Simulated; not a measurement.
# Zr3ZnN: from a guess to a relaxed structure, part 4 of 4

Aim: relax a trial structure of Zr3ZnN and see where it ends.

DFT PBE, scalar-relativistic, plane waves, PAW.

### Step 8. Results

What follows sums up all 4 parts. Changes of volume or cell count from the first structure of part 1.

```
                                                              quantity                                                                       value
                                symmetry at the end (tolerance 0.05 Å)                                                space group P6/mmm (No. 191)
                                                     conventional cell  a = 5.441 Å, b = 5.441 Å, c = 3.664 Å, α = 90.00°, β = 90.00°, γ = 120.00°
                                                                volume                                                               18.79 Å³/atom
energy over the elements (uncorrected; H, N, O, F and Cl as molecules)                                                               +0.47 eV/atom
                                                       gap on the mesh                                                                none (metal)
```

**Reading.** The space group P6/mmm (No. 191) is kept, and the volume per atom shrinks by 20.0 % from the first guess. With a positive formation energy it can't be a ground state. No finished test with a distortion of lower symmetry is shown, so the end may be a saddle point. A spin-polarised run here lost its starting moments, which speaks against magnetism, though one start doesn't rule it out. Other magnetic orders were not searched.

Timing: 6 of the runs behind this (inputs of 5 atoms) took 7.1 s to 2.8 min of wall time each (median 32 s), on one thread of Intel Xeon at 2.7 GHz. For example: PBE single point (2 runs), 7.1 to 30 s each; PBE cell relaxation (3 runs), 31 s to 2.8 min each. Launch command: `dft run input.yaml --threads 1 --pin off --max-ram 2560MiB --backend cpu --events-out ev --progress --plain --runs-dir out`. Each time covers all that its run computed. The hosts were shared, so the times are rough. The program was a development build.
